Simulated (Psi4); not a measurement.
# GeClF (SMILES [F][Ge][Cl]) at DSD-PBEP86/def2-TZVP (density fitting for correlation)

What is the vertical singlet–triplet gap of GeClF at DSD-PBEP86/def2-TZVP (density fitting for correlation)? 

The results are computed with Psi4 1.11.

2 further runs of the same task are left out: 2 set aside as unsound or not needed. Runs told in other sessions of the task aren't counted.

## Step 1: The molecule

The species is GeClF (3 atoms), meant as a singlet with charge 0. SMILES: `[F][Ge][Cl]`. The shape is that of a PBE0-D4/def2-TZVP optimisation.

Bond lengths: F1–Ge2 1.748 Å, Ge2–Cl3 2.180 Å. Angles: F1–Ge2–Cl3 98.3°.

## Step 2: The energy at DSD-PBEP86/def2-TZVP (density fitting for correlation)

The input, clfge.xyz:

```xyz
3
ClFGe
F      0.110400     1.418700     0.206200
Ge    -0.762800     0.035600    -0.410300
Cl     0.641600    -1.519100     0.191000
```

The input, run.py:

```python
import psi4

psi4.set_memory('2200 MB')
psi4.set_num_threads(1)
psi4.set_output_file('run.log', False)

with open('clfge.xyz') as f:
    atoms = ''.join(f.readlines()[2:])
mol = psi4.geometry('0 1\n' + atoms + 'symmetry c1')

options = {'basis': 'def2-TZVP', 'puream': True, 'e_convergence': 1e-09, 'd_convergence': 1e-08, 'scf_type': 'pk', 'dft_radial_points': 99, 'dft_spherical_points': 590, 'num_frozen_docc': 15}
psi4.set_options(options)

e_tot = psi4.energy("dsd-pbep86")
print(f'dsd-pbep86 energy: {e_tot:.10f} Eh')
```

Run with:

```sh
$ python run.py
```

run.log:

```text
[...]
  Running in c1 symmetry.
[...]
  Nuclear repulsion =  246.377351934708940
[...]
  Multiplicity = 1
[...]
  Nalpha       = 29
  Nbeta        = 29
[...]
    Number of basis functions: 116
[...]
   @RKS iter   1: -2634.45125052192634   -3.15043e+00   2.35554e-02 DIIS/ADIIS
[...]
   @RKS iter  12: -2635.59026135740714   -1.36424e-11   4.54421e-09 DIIS
[...]
    Orbital Energies [Eh]
    ---------------------
    Doubly Occupied:
       1A   -403.038066     2A   -103.672323     3A    -51.385846
       4A    -45.617754     5A    -45.616332     6A    -45.615503
       7A    -25.710594     8A    -10.177824     9A     -7.741742
      10A     -7.740196    11A     -7.739582    12A     -6.922154
      13A     -4.964899    14A     -4.960475    15A     -4.957486
      16A     -1.566247    17A     -1.557102    18A     -1.556899
      19A     -1.553805    20A     -1.549299    21A     -1.411803
      22A     -1.000591    23A     -0.670603    24A     -0.571929
      25A     -0.563864    26A     -0.528409    27A     -0.432732
      28A     -0.428399    29A     -0.373644
[...]
  @RKS Final Energy: -2635.59026135740714
   => Energetics <=
    Nuclear Repulsion Energy =            246.3773519347089405
    One-Electron Energy =               -4161.1777471248442453
    Two-Electron Energy =                1312.6023861412752467
    DFT Exchange-Correlation Energy =     -33.3922523085465670
    Empirical Dispersion Energy =           0.0000000000000000
    VV10 Nonlocal Energy =                  0.0000000000000000
    Total Energy =                      -2635.5902613574071438
[...]
 Multipole Moments:
 ------------------------------------------------------------------------------------
     Multipole            Electronic (a.u.)      Nuclear  (a.u.)        Total (a.u.)
 ------------------------------------------------------------------------------------
 L = 1.  Multiply by 2.5417464519 to convert [e a0] to [Debye]
 Dipole X            :         -5.0029765            4.0496531           -0.9533234
 Dipole Y            :          2.2703417           -2.3583850           -0.0880433
 Dipole Z            :         -0.0000000            0.0000000           -0.0000000
 Magnitude           :                                                    0.9573803
[...]
```

On the terminal:

```text
dsd-pbep86 energy: -2635.9346971158 Eh
```

Run time: 14 s. Hardware: 1 thread of Intel Xeon Platinum 8259CL at 2.50GHz (Skylake/Cascade Lake), shared host; peak memory 0.73 GiB.

## Step 3: The triplet at the same level

The input, clfge.inp:

```
memory 2200 MB

molecule {
  0 3
  F      0.110400     1.418700     0.206200
  Ge    -0.762800     0.035600    -0.410300
  Cl     0.641600    -1.519100     0.191000
  symmetry c1
  no_reorient
  no_com
}

set {
  basis def2-TZVP
  reference uks
  puream true
  e_convergence 1e-09
  d_convergence 1e-08
  scf_type pk
  dft_radial_points 99
  dft_spherical_points 590
  num_frozen_docc 15
  maxiter 100
}

energy('dsd-pbep86')
print_variables()
```

Run with:

```sh
$ psi4 clfge.inp clfge.out -n 1
```

clfge.out:

```text
[...]
  Running in c1 symmetry.
[...]
  Nuclear repulsion =  246.377351934708969
[...]
  Multiplicity = 3
[...]
  Nalpha       = 30
  Nbeta        = 28
[...]
    Number of basis functions: 116
[...]
   @UKS iter   1: -2634.03398321133318   -2.73316e+00   2.45591e-02 DIIS/ADIIS
[...]
   @UKS iter  18: -2635.48822414380493   -3.18323e-12   6.01952e-09 DIIS
[...]
   @S^2 Observed:                2.009162762E+00
[...]
    Orbital Energies [Eh]
    ---------------------
    Alpha Occupied:
       1A   -403.048389     2A   -103.699669     3A    -51.395435
       4A    -45.628108     5A    -45.627076     6A    -45.625878
       7A    -25.722958     8A    -10.203263     9A     -7.772233
      10A     -7.764957    11A     -7.764102    12A     -6.935376
      13A     -4.977184    14A     -4.976640    15A     -4.972965
      16A     -1.580296    17A     -1.568107    18A     -1.567145
      19A     -1.566702    20A     -1.564871    21A     -1.425731
      22A     -1.026676    23A     -0.701889    24A     -0.585768
      25A     -0.584252    26A     -0.559078    27A     -0.458971
      28A     -0.450293    29A     -0.437073    30A     -0.272630
    Alpha Virtual:
[...]
  @UKS Final Energy: -2635.48822414380493
   => Energetics <=
    Nuclear Repulsion Energy =            246.3773519347089689
    One-Electron Energy =               -4160.3751546222847537
    Two-Electron Energy =                1311.8956698668373519
    DFT Exchange-Correlation Energy =     -33.3860913230669425
    Empirical Dispersion Energy =           0.0000000000000000
    VV10 Nonlocal Energy =                  0.0000000000000000
    Total Energy =                      -2635.4882241438049277
  UHF NO Occupations:
  HONO-2 :   28  A 1.9970838
  HONO-1 :   29  A 1.0000000
[...]
 Multipole Moments:
 ------------------------------------------------------------------------------------
     Multipole            Electronic (a.u.)      Nuclear  (a.u.)        Total (a.u.)
 ------------------------------------------------------------------------------------
 L = 1.  Multiply by 2.5417464519 to convert [e a0] to [Debye]
 Dipole X            :         22.7799655          -23.6382062           -0.8582407
 Dipole Y            :         22.2947872          -22.5202442           -0.2254570
 Dipole Z            :         14.6796070          -15.1684537           -0.4888467
 Magnitude           :                                                    1.0131037
[...]
```

It took 25 s on 1 thread of Intel Xeon Platinum 8259CL at 2.50GHz (Skylake/Cascade Lake), shared host; peak memory 0.72 GiB.

## Step 4: Summary of results

At DSD-PBEP86/def2-TZVP (density fitting for correlation), 15 core orbitals frozen:

| quantity | value |
| --- | --- |
| singlet: total energy | -2635.93470 Eh |
| singlet: HOMO energy (SCF part's orbitals) | -10.17 eV |
| singlet: LUMO energy (SCF part's orbitals) | -1.05 eV |
| singlet: HOMO–LUMO gap (SCF part's orbitals) | 9.11 eV |
| triplet: total energy | -2635.81918 Eh |
| triplet: HOMO energy (SCF part's orbitals) (highest over α and β) | -7.42 eV |
| triplet: LUMO energy (SCF part's orbitals) (lowest over α and β) | -3.70 eV |
| triplet: ⟨S²⟩ | 2.009 |
| vertical energy of the triplet above the singlet | 3.143 eV |

In words: At this shape the triplet lies 3.14 eV (72 kcal/mol) above the singlet.
